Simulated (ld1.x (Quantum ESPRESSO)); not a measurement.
# Pseudopotential generation for Tc: PAW, PBE

Aim: build the potential from the settings below, then test how well it stands in for the atom: other configurations, scattering, ghost states and the plane-wave cutoff that it needs.

Program: ld1.x (Quantum ESPRESSO) 7.5. Reference atom: PBE, scalar-relativistic, spherical and spin-unpolarised. All values are calculated.

## 1. The atom and the settings

Typed settings, in words:

| Quantity | Value |
| --- | --- |
| element | technetium (Tc, Z = 43) |
| type | PAW |
| frozen core | [Ar] 3d10 |
| valence charge | 15 |
| reference configuration | 4s2 4p6 4d5 5s2 5p0 |
| partial waves | 4s (bound): rcut 1.35, rcutus 1.55 bohr; 5s (bound): rcut 1.35, rcutus 1.55 bohr; 4p (bound): rcut 1.55, rcutus 1.80 bohr; 5p (bound, empty): rcut 1.55, rcutus 1.80 bohr; 4d (bound): rcut 1.35, rcutus 1.65 bohr; 4d channel at 0.65 Ry: rcut 1.35, rcutus 1.65 bohr |
| local potential | all-electron potential smoothed inside 1.40 bohr (lloc = -2) |
| core correction | a·sin(br)/r model core, default radius (core density twice the valence density) |
| augmentation charge | BESSEL, radius 1.45 bohr |

An earlier all-electron run gives the scale for the radii.

All-electron outer shells of the reference configuration (PBE, scalar-relativistic, ld1.x):

```csv
shell,level (eV),outermost node (bohr),outermost maximum (bohr)
3p,-415.98,0.16,0.36
3d,-249.88,–,0.31
4s,-73.38,0.50,0.95
4p,-45.34,0.51,1.03
4d,-6.66,0.50,1.27
5s,-5.04,1.28,2.72
5p,-1.40,1.45,3.67
```

## 2. The generation run

Input file Tc.in:

```
 &input
   title='Tc', zed=43., rel=1, dft='PBE', iswitch=3,
   config='[Kr] 4d5 5s2 5p0',
   nld=3, rlderiv=1.95, eminld=-7.0, emaxld=5.0, deld=0.02
 /
 &inputp
   pseudotype=3, lpaw=.true., tm=.true., lloc=-2, rcloc=1.40,
   nlcc=.true.,
   which_augfun='BESSEL', rmatch_augfun=1.45,
   file_pseudopw='Tc.UPF', file_wfcaegen='ae.wfc', file_wfcncgen='nc.wfc', file_beta='beta', file_chi='chi', file_wfcusgen='us.wfc'
 /
6
4S  1  0   2.00   0.00  1.35  1.55  0.0
5S  2  0   2.00   0.00  1.35  1.55  0.0
4P  2  1   6.00   0.00  1.55  1.80  0.0
5P  3  1   0.00   0.00  1.55  1.80  0.0
4D  3  2   5.00   0.00  1.35  1.65  0.0
4D  3  2   0.00   0.65  1.35  1.65  0.0
 &test
   configts(1)='4s2 4p6 4d5 5s2 5p0'
 /
```

Run with:

```console
$ ld1.x < Tc.in > Tc.out
```

The output, Tc.out (without the banner and most projector matrices):

```text
     Program LD1 v.7.5
     --------------------------- All-electron run ----------------------------

     Tc
     scalar relativistic calculation

     atomic number is 43.00
     dft =PBE   lsd =0 sic =0 latt =0  beta=0.20 tr2=1.0E-14
     Exchange-correlation= PBE
                           (   1   4   3   4   0   0   0)
     mesh =1231 r(mesh) = 100.86670 a.u. xmin = -7.00 dx = 0.01250
     1 Ry =  13.60569312 eV, c = 137.03599908

     n l     nl                  e(Ry)          e(Ha)          e(eV)
     1 0     1S 1( 2.00)     -1533.8247      -766.9124    -20868.7484
     2 0     2S 1( 2.00)      -218.8342      -109.4171     -2977.3903
     2 1     2P 1( 6.00)      -195.8504       -97.9252     -2664.6804
     3 0     3S 1( 2.00)       -38.1192       -19.0596      -518.6378
     3 1     3P 1( 6.00)       -30.5742       -15.2871      -415.9830
     4 0     4S 1( 2.00)        -5.3933        -2.6966       -73.3789
     4 1     4P 1( 6.00)        -3.3326        -1.6663       -45.3425
     3 2     3D 1(10.00)       -18.3662        -9.1831      -249.8853
     4 2     4D 1( 5.00)        -0.4896        -0.2448        -6.6620
     5 0     5S 1( 2.00)        -0.3706        -0.1853        -5.0429
     5 1     5P 1( 0.00)        -0.1029        -0.0514        -1.3994

     final scf error:  3.4E-15 reached in  30 iterations

     Etot =   -8571.189731 Ry,   -4285.594865 Ha, -116616.977176 eV

     Ekin =    8850.475970 Ry,    4425.237985 Ha,  120416.860039 eV
     Encl =  -20656.530526 Ry,  -10328.265263 Ha, -281046.415320 eV
     Eh   =    3491.280887 Ry,    1745.640443 Ha,   47501.296354 eV
     Exc  =    -256.416062 Ry,    -128.208031 Ha,   -3488.718250 eV

     normalization and overlap integrals

     s(1S/1S) =  1.000000  <r> =   0.0343  <r2> =    0.0016  r(max) =   0.0224
     s(2S/2S) =  1.000000  <r> =   0.1496  <r2> =    0.0264  r(max) =   0.1257
     s(2P/2P) =  1.000000  <r> =   0.1304  <r2> =    0.0208  r(max) =   0.1004
     s(3S/3S) =  1.000000  <r> =   0.4154  <r2> =    0.1976  r(max) =   0.3730
     s(3P/3P) =  1.000000  <r> =   0.4163  <r2> =    0.2016  r(max) =   0.3638
     s(4S/4S) =  1.000000  <r> =   1.0575  <r2> =    1.2673  r(max) =   0.9525
     s(4P/4P) =  1.000000  <r> =   1.1723  <r2> =    1.5755  r(max) =   1.0266
     s(3D/3D) =  1.000000  <r> =   0.3990  <r2> =    0.1910  r(max) =   0.3131
     s(4D/4D) =  1.000000  <r> =   1.7230  <r2> =    3.6611  r(max) =   1.2697
     s(5S/5S) =  1.000000  <r> =   3.3005  <r2> =   12.5253  r(max) =   2.7218
     s(5P/5P) =  1.000000  <r> =   4.7768  <r2> =   26.9781  r(max) =   3.6741

     ------------------------ End of All-electron run ------------------------

     --------------------- Generating PAW atomic setup --------------------

      Generating local potential from pseudized AE potential:
      Matching radius rcloc =   1.4000
      Enforcing V''(0)=0 (lloc=-2)

      Local pseudo, rcloc= 1.403 Estimated cut-off energy=    16.05 Ry

      Computing core charge for nlcc:

       r > 0.69 : true rho core
       r < 0.69 : rho core = a sin(br)/r    a=  31.10  b=   3.93

      Integrated core pseudo-charge :   6.94
      Wfc-us  4S rcutus= 1.551  Estimated cut-off energy=    22.28 Ry
      Wfc-us  5S rcutus= 1.551  Estimated cut-off energy=    43.54 Ry
      Wfc-us  4P rcutus= 1.802  Estimated cut-off energy=    26.11 Ry
      Wfc-us  5P rcutus= 1.802  Estimated cut-off energy=    47.83 Ry
      Wfc-us  4D rcutus= 1.630  Estimated cut-off energy=    42.81 Ry
      Wfc-us  4D rcutus= 1.630  Estimated cut-off energy=    46.86 Ry

     Required augmentation: BESSEL   radius:    1.450000
     Suggested rho cutoff for augmentation:  46.78 Ry

     Estimated PAW energy = -395.479463 Ryd

     The PAW screened D coefficients
     6.86782     2.30039     0.00000     0.00000     0.00000     0.00000
     2.30039     0.73246     0.00000     0.00000     0.00000     0.00000
     0.00000     0.00000    -0.22172     0.36196     0.00000     0.00000
     0.00000     0.00000     0.36196     0.03612     0.00000     0.00000
     0.00000     0.00000     0.00000     0.00000    -0.35371    -0.26513
     0.00000     0.00000     0.00000     0.00000    -0.26513    -0.19134

     The PAW descreened D coefficients (US)
     0.07883    -0.20030     0.00000     0.00000     0.00000     0.00000
    -0.20030    -0.21070     0.00000     0.00000     0.00000     0.00000
     0.00000     0.00000     0.71689    -0.53195     0.00000     0.00000
     0.00000     0.00000    -0.53195    -0.52454     0.00000     0.00000
     0.00000     0.00000     0.00000     0.00000     0.02606     0.08001
     0.00000     0.00000     0.00000     0.00000     0.08001     0.11201

     ------------------- End of pseudopotential generation -------------------

     [... the all-electron block is printed once more ...]


     Computing logarithmic derivative in   1.95437
     Computing logarithmic derivative in   1.95437
     Computing the partial wave expansion
     R is outside the sphere for l=    0 j= 0.00
     R is outside the sphere for l=    0 j= 0.00
     R is outside the sphere for l=    1 j= 0.00
     R is outside the sphere for l=    1 j= 0.00
     R is outside the sphere for l=    2 j= 0.00
     R is outside the sphere for l=    2 j= 0.00

     ---------------------- Testing the pseudopotential ----------------------

     Tc
     scalar relativistic calculation

     atomic number is 43.00   valence charge is 15.00
     dft = SLA  PW   PBX  PBC   lsd =0 sic =0 latt =0  beta=0.20 tr2=1.0E-14
     mesh =1231 r(mesh) = 100.86670 xmin = -7.00 dx = 0.01250

     n l     nl             e AE (Ry)        e PS (Ry)    De AE-PS (Ry)
     1 0     4S   1( 2.00)       -5.39325       -5.39321       -0.00005
     2 1     4P   1( 6.00)       -3.33261       -3.33258       -0.00004
     3 2     4D   1( 5.00)       -0.48964       -0.48963       -0.00002
     2 0     5S   1( 2.00)       -0.37064       -0.37063       -0.00001
     3 1     5P   1( 0.00)       -0.10285       -0.10285       -0.00000

     eps = 1.3E-16  iter =  6

     Etot =   -8571.189731 Ry,   -4285.594865 Ha, -116616.977176 eV
     Etotps =  -395.479456 Ry,    -197.739728 Ha,   -5380.772114 eV

     Ekin =     224.472387 Ry,     112.236193 Ha,    3054.102411 eV
     Encl =    -496.313752 Ry,    -248.156876 Ha,   -6752.692600 eV
     Ehrt =     132.778095 Ry,      66.389047 Ha,    1806.538012 eV
     Ecxc =    -256.416186 Ry,    -128.208093 Ha,   -3488.719937 eV
     (Ecc =     -17.702112 Ry,      -8.851056 Ha,    -240.849507 eV)

     ---------------------- End of pseudopotential test ----------------------
```

Wall time 1.8 s (1 thread of Neoverse-V2, shared host). This counts the later configuration tests of the new file too.

Partial waves on a coarse radial grid (AE all-electron, PS pseudo):

| r (bohr) | 5s AE | 5s PS | 4s AE | 4s PS |
| --- | --- | --- | --- | --- |
| 0.090 | -0.1140 | -0.1177 | 0.3863 | 0.2694 |
| 0.180 | 0.0150 | -0.2275 | -0.0431 | 0.5271 |
| 0.270 | 0.1649 | -0.3219 | -0.5580 | 0.7623 |
| 0.360 | 0.1565 | -0.3954 | -0.5580 | 0.9657 |
| 0.450 | 0.0471 | -0.4441 | -0.2209 | 1.1302 |
| 0.540 | -0.0853 | -0.4665 | 0.2112 | 1.2511 |
| 0.630 | -0.1945 | -0.4633 | 0.5956 | 1.3267 |
| 0.720 | -0.2620 | -0.4366 | 0.8765 | 1.3578 |
| 0.810 | -0.2862 | -0.3904 | 1.0478 | 1.3482 |
| 0.900 | -0.2728 | -0.3290 | 1.1241 | 1.3033 |
| 0.990 | -0.2308 | -0.2571 | 1.1280 | 1.2303 |
| 1.080 | -0.1690 | -0.1787 | 1.0814 | 1.1370 |
| 1.170 | -0.0954 | -0.0973 | 1.0034 | 1.0316 |
| 1.260 | -0.0162 | -0.0156 | 0.9089 | 0.9214 |
| 1.350 | 0.0638 | 0.0646 | 0.8083 | 0.8125 |
| 1.440 | 0.1415 | 0.1417 | 0.7085 | 0.7092 |
| 1.530 | 0.2145 | 0.2145 | 0.6140 | 0.6140 |
| 1.620 | 0.2816 | 0.2816 | 0.5274 | 0.5274 |
| 1.710 | 0.3422 | 0.3422 | 0.4496 | 0.4496 |
| 1.800 | 0.3958 | 0.3958 | 0.3809 | 0.3809 |
| 1.890 | 0.4425 | 0.4425 | 0.3212 | 0.3212 |
| 1.980 | 0.4827 | 0.4827 | 0.2697 | 0.2697 |
| 2.070 | 0.5166 | 0.5166 | 0.2256 | 0.2256 |
| 2.160 | 0.5446 | 0.5446 | 0.1882 | 0.1882 |
| 2.250 | 0.5674 | 0.5674 | 0.1566 | 0.1566 |
| 2.340 | 0.5852 | 0.5852 | 0.1300 | 0.1300 |

## 3. Testing the new file in other configurations

Input file Tc.test.in:

```
 &input
   title='Tc', zed=43., rel=1, dft='PBE', iswitch=2,
   config='[Kr] 4d5 5s2 5p0'
 /
 &test
   file_pseudo='Tc.UPF', nconf=8,
   configts(1)='4s2 4p6 4d5 5s2 5p0',
   configts(2)='4s2 4p6 4d5 5s1 5p0',
   configts(3)='4s2 4p6 4d5 5s0 5p0',
   configts(4)='4s2 4p6 4d4 5s0 5p0',
   configts(5)='4s2 4p5 4d5 5s2 5p0',
   configts(6)='4s2 4p6 4d5 5s0 5p2',
   configts(7)='4s2 4p6 4d5 5s1 5p1',
   configts(8)='4s2 4p6 4d6 5s1 5p0'
 /
```

Run with:

```console
$ ld1.x < Tc.test.in > Tc.test.out
```

Tc.test.out, the pseudopotential blocks:

```text
     ---------------------- Testing the pseudopotential ----------------------

     Tc
     scalar relativistic calculation

     atomic number is 43.00   valence charge is 15.00
     dft =SLA  PW   PBX  PBC   lsd =0 sic =0 latt =0  beta=0.20 tr2=1.0E-14
     mesh =1231 r(mesh) = 100.86670 xmin = -7.00 dx = 0.01250

     n l     nl             e AE (Ry)        e PS (Ry)    De AE-PS (Ry)
     1 0     4S   1( 2.00)       -5.39325       -5.39321       -0.00005
     2 1     4P   1( 6.00)       -3.33261       -3.33258       -0.00004
     3 2     4D   1( 5.00)       -0.48964       -0.48963       -0.00002
     2 0     5S   1( 2.00)       -0.37064       -0.37063       -0.00001
     3 1     5P   1( 0.00)       -0.10285       -0.10285       -0.00000

     eps = 1.2E-16  iter =  6

     Etot =   -8571.189731 Ry,   -4285.594865 Ha, -116616.977176 eV
     Etotps =  -395.479456 Ry,    -197.739728 Ha,   -5380.772114 eV

     Ekin =     224.472387 Ry,     112.236193 Ha,    3054.102411 eV
     Encl =    -496.313752 Ry,    -248.156876 Ha,   -6752.692600 eV
     Ehrt =     132.778095 Ry,      66.389047 Ha,    1806.538012 eV
     Ecxc =    -256.416186 Ry,    -128.208093 Ha,   -3488.719937 eV
     (Ecc =     -17.702112 Ry,      -8.851056 Ha,    -240.849507 eV)

     ---------------------- End of pseudopotential test ----------------------

     ---------------------- Testing the pseudopotential ----------------------

     Tc
     [...]
     n l     nl             e AE (Ry)        e PS (Ry)    De AE-PS (Ry)
     1 0     4S   1( 2.00)       -5.94928       -5.94839       -0.00089
     2 1     4P   1( 6.00)       -3.88973       -3.88970       -0.00003
     3 2     4D   1( 5.00)       -1.03602       -1.03613        0.00011
     2 0     5S   1( 1.00)       -0.83742       -0.83718       -0.00024
     3 1     5P   1( 0.00)       -0.50476       -0.50477        0.00001

     eps = 6.0E-15  iter =  9

     Etot =   -8570.590496 Ry,   -4285.295248 Ha, -116608.824173 eV
     Etotps =  -394.880217 Ry,    -197.440109 Ha,   -5372.619055 eV
     dEtot_ae =       0.599235 Ry
     dEtot_ps =       0.599239 Ry,   Delta E=      -0.000004 Ry

     [...]
     ---------------------- End of pseudopotential test ----------------------

     ---------------------- Testing the pseudopotential ----------------------

     Tc
     [...]
     n l     nl             e AE (Ry)        e PS (Ry)    De AE-PS (Ry)
     1 0     4S   1( 2.00)       -6.58649       -6.58486       -0.00162
     2 1     4P   1( 6.00)       -4.52668       -4.52680        0.00012
     3 2     4D   1( 5.00)       -1.65381       -1.65413        0.00032
     2 0     5S   1( 0.00)       -1.35329       -1.35276       -0.00053
     3 1     5P   1( 0.00)       -0.96265       -0.96262       -0.00003

     eps = 2.0E-16  iter = 15

     Etot =   -8569.498933 Ry,   -4284.749466 Ha, -116593.972699 eV
     Etotps =  -393.788882 Ry,    -196.894441 Ha,   -5357.770685 eV
     dEtot_ae =       1.690798 Ry
     dEtot_ps =       1.690574 Ry,   Delta E=       0.000224 Ry

     [...]
     ---------------------- End of pseudopotential test ----------------------

     ---------------------- Testing the pseudopotential ----------------------

     Tc
     [...]
     n l     nl             e AE (Ry)        e PS (Ry)    De AE-PS (Ry)
     1 0     4S   1( 2.00)       -7.61964       -7.61773       -0.00191
     2 1     4P   1( 6.00)       -5.54023       -5.53969       -0.00054
     3 2     4D   1( 4.00)       -2.58376       -2.58373       -0.00003
     2 0     5S   1( 0.00)       -2.04005       -2.04023        0.00018
     3 1     5P   1( 0.00)       -1.57145       -1.57118       -0.00027

     eps = 6.0E-15  iter = 13

     Etot =   -8567.389098 Ry,   -4283.694549 Ha, -116565.266936 eV
     Etotps =  -391.678751 Ry,    -195.839375 Ha,   -5329.060886 eV
     dEtot_ae =       3.800633 Ry
     dEtot_ps =       3.800705 Ry,   Delta E=      -0.000073 Ry

     [...]
     ---------------------- End of pseudopotential test ----------------------

     ---------------------- Testing the pseudopotential ----------------------

     Tc
     [...]
     n l     nl             e AE (Ry)        e PS (Ry)    De AE-PS (Ry)
     1 0     4S   1( 2.00)       -6.35668       -6.35372       -0.00296
     2 1     4P   1( 5.00)       -4.26837       -4.26627       -0.00210
     3 2     4D   1( 5.00)       -1.31894       -1.31770       -0.00124
     2 0     5S   1( 2.00)       -0.94430       -0.94423       -0.00007
     3 1     5P   1( 0.00)       -0.57350       -0.57334       -0.00016

     eps = 8.3E-15  iter = 17

     Etot =   -8567.404780 Ry,   -4283.702390 Ha, -116565.480291 eV
     Etotps =  -391.693723 Ry,    -195.846861 Ha,   -5329.264587 eV
     dEtot_ae =       3.784951 Ry
     dEtot_ps =       3.785733 Ry,   Delta E=      -0.000782 Ry

     [...]
     ---------------------- End of pseudopotential test ----------------------

     ---------------------- Testing the pseudopotential ----------------------

     Tc
     [...]
     n l     nl             e AE (Ry)        e PS (Ry)    De AE-PS (Ry)
     1 0     4S   1( 2.00)       -5.59784       -5.59591       -0.00193
     2 1     4P   1( 6.00)       -3.53746       -3.53736       -0.00010
     3 2     4D   1( 5.00)       -0.67919       -0.67942        0.00023
     2 0     5S   1( 0.00)       -0.49401       -0.49353       -0.00048
     3 1     5P   1( 2.00)       -0.19671       -0.19670       -0.00001

     eps = 9.8E-15  iter = 12

     Etot =   -8570.622968 Ry,   -4285.311484 Ha, -116609.265980 eV
     Etotps =  -394.913090 Ry,    -197.456545 Ha,   -5373.066307 eV
     dEtot_ae =       0.566762 Ry
     dEtot_ps =       0.566366 Ry,   Delta E=       0.000396 Ry

     [...]
     ---------------------- End of pseudopotential test ----------------------

     ---------------------- Testing the pseudopotential ----------------------

     Tc
     [...]
     n l     nl             e AE (Ry)        e PS (Ry)    De AE-PS (Ry)
     1 0     4S   1( 2.00)       -5.50145       -5.50040       -0.00105
     2 1     4P   1( 6.00)       -3.44107       -3.44099       -0.00007
     3 2     4D   1( 5.00)       -0.59076       -0.59089        0.00013
     2 0     5S   1( 1.00)       -0.43818       -0.43795       -0.00022
     3 1     5P   1( 1.00)       -0.15415       -0.15417        0.00002

     eps = 1.8E-15  iter = 14

     Etot =   -8570.913814 Ry,   -4285.456907 Ha, -116613.223141 eV
     Etotps =  -395.203616 Ry,    -197.601808 Ha,   -5377.019126 eV
     dEtot_ae =       0.275916 Ry
     dEtot_ps =       0.275840 Ry,   Delta E=       0.000077 Ry

     [...]
     ---------------------- End of pseudopotential test ----------------------

     ---------------------- Testing the pseudopotential ----------------------

     Tc
     [...]
     n l     nl             e AE (Ry)        e PS (Ry)    De AE-PS (Ry)
     1 0     4S   1( 2.00)       -5.16906       -5.16808       -0.00098
     2 1     4P   1( 6.00)       -3.11947       -3.11974        0.00027
     3 2     4D   1( 6.00)       -0.32877       -0.32902        0.00024
     2 0     5S   1( 1.00)       -0.30646       -0.30617       -0.00029
     3 1     5P   1( 0.00)       -0.07179       -0.07180        0.00001

     eps = 7.9E-15  iter = 15

     Etot =   -8571.258782 Ry,   -4285.629391 Ha, -116617.916660 eV
     Etotps =  -395.548685 Ry,    -197.774343 Ha,   -5381.714028 eV
     dEtot_ae =      -0.069051 Ry
     dEtot_ps =      -0.069229 Ry,   Delta E=       0.000179 Ry

     [...]
     ---------------------- End of pseudopotential test ----------------------
```

Excitation and ionisation energies from 4s2 4p6 4d5 5s2 5p0, with the error of the potential.

```tsv
valence configuration	charge	ΔE all-electron (eV)	error AE − PS (meV)
4s2 4p6 4d5 5s1 5p0	+1	8.153	-0.1
4s2 4p6 4d5 5s0 5p0	+2	23.004	+3.0
4s2 4p6 4d4 5s0 5p0	+3	51.710	-1.0
4s2 4p5 4d5 5s2 5p0	+1	51.497	-11
4s2 4p6 4d5 5s0 5p2	0	7.711	+5.4
4s2 4p6 4d5 5s1 5p1	0	3.754	+1.0
4s2 4p6 4d6 5s1 5p0	0	-0.939	+2.4
```

## 4. Does it scatter like the atom?

Taken from the files of the generation run. The phase is arctan(r·u′/u) with u = r·R, unwrapped, with energies in Ry. A pole is an energy at which the radial function vanishes at the test radius. The pseudo phase is shifted by a multiple of π to meet the all-electron one at the reference energy. Levels narrower than the energy grid can be missing from the poles. Left out: p, where the overlap operator is not positive , so their phases aren't trusted. The last column is the largest difference on the grid between −1 and +1 Ry.

```tsv
channel	radius (bohr)	reference (Ry)	poles AE	poles PS	window around the reference with phases within 0.05 rad (Ry)	largest difference near zero (rad)
s	1.95	-0.37	-5.04	-5.04	below 4.9	0.005
d	1.95	-0.49	1.01	1.01	the whole range	0.000
```

Phases (rad) along the scan:

| E (Ry) | s AE | s PS | d AE | d PS |
| --- | --- | --- | --- | --- |
| -7.00 | 1.273 | 1.272 | 1.367 | 1.367 |
| -6.48 | 1.197 | 1.196 | 1.358 | 1.358 |
| -5.96 | 0.900 | 0.897 | 1.347 | 1.347 |
| -5.44 | -1.235 | -1.235 | 1.334 | 1.334 |
| -4.92 | -1.609 | -1.609 | 1.319 | 1.319 |
| -4.40 | -1.698 | -1.698 | 1.300 | 1.300 |
| -3.88 | -1.745 | -1.746 | 1.275 | 1.275 |
| -3.36 | -1.781 | -1.781 | 1.242 | 1.242 |
| -2.84 | -1.813 | -1.814 | 1.195 | 1.195 |
| -2.32 | -1.848 | -1.848 | 1.121 | 1.121 |
| -1.80 | -1.887 | -1.888 | 0.983 | 0.983 |
| -1.28 | -1.937 | -1.937 | 0.648 | 0.648 |
| -0.76 | -2.002 | -2.002 | -0.292 | -0.292 |
| -0.24 | -2.095 | -2.095 | -1.119 | -1.119 |
| 0.28 | -2.239 | -2.240 | -1.406 | -1.406 |
| 0.80 | -2.482 | -2.487 | -1.536 | -1.536 |
| 1.32 | -2.904 | -2.925 | -1.615 | -1.615 |
| 1.84 | -3.474 | -3.517 | -1.673 | -1.673 |
| 2.36 | -3.928 | -3.976 | -1.723 | -1.724 |
| 2.88 | -4.194 | -4.239 | -1.774 | -1.774 |
| 3.40 | -4.349 | -4.391 | -1.830 | -1.830 |
| 3.92 | -4.447 | -4.490 | -1.901 | -1.900 |
| 4.44 | -4.514 | -4.560 | -1.999 | -1.998 |
| 4.96 | -4.564 | -4.614 | -2.156 | -2.153 |

## 5. Plane-wave convergence, by spherical Bessel functions

This step uses the generator's waves and projectors in a separate script. Basis: spherical Bessel functions vanishing at 20 bohr, q² up to the cutoff; potential fixed at the reference.

No cutoffs are read. The overlap operator is not positive in p (lowest eigenvalue -0.204), so the test is not defined there. The ghost test is not conclusive.

## 6. What came out

| quantity | value |
| --- | --- |
| cutoffs | not determined |
| bound ghosts | not determined |
| largest test error (AE − PS) | -11 meV, for 4s2 4p5 4d5 5s2 5p0 |
| largest phase difference near zero energy, channels read | 0.005 rad |
| lowest eigenvalue of the overlap (Bessel basis) | -0.204 (p) |

In words: The overlap operator is not positive definite in p, so a plane-wave run would break down once the basis is large enough. By total energies transferability is good: the largest error is 11 meV on 51.5 eV, for 4s2 4p5 4d5 5s2 5p0. No cutoffs are read. Ghosts could not be judged. Near zero energy the phases of the channels with partial waves that could be evaluated agree within 0.005 rad.
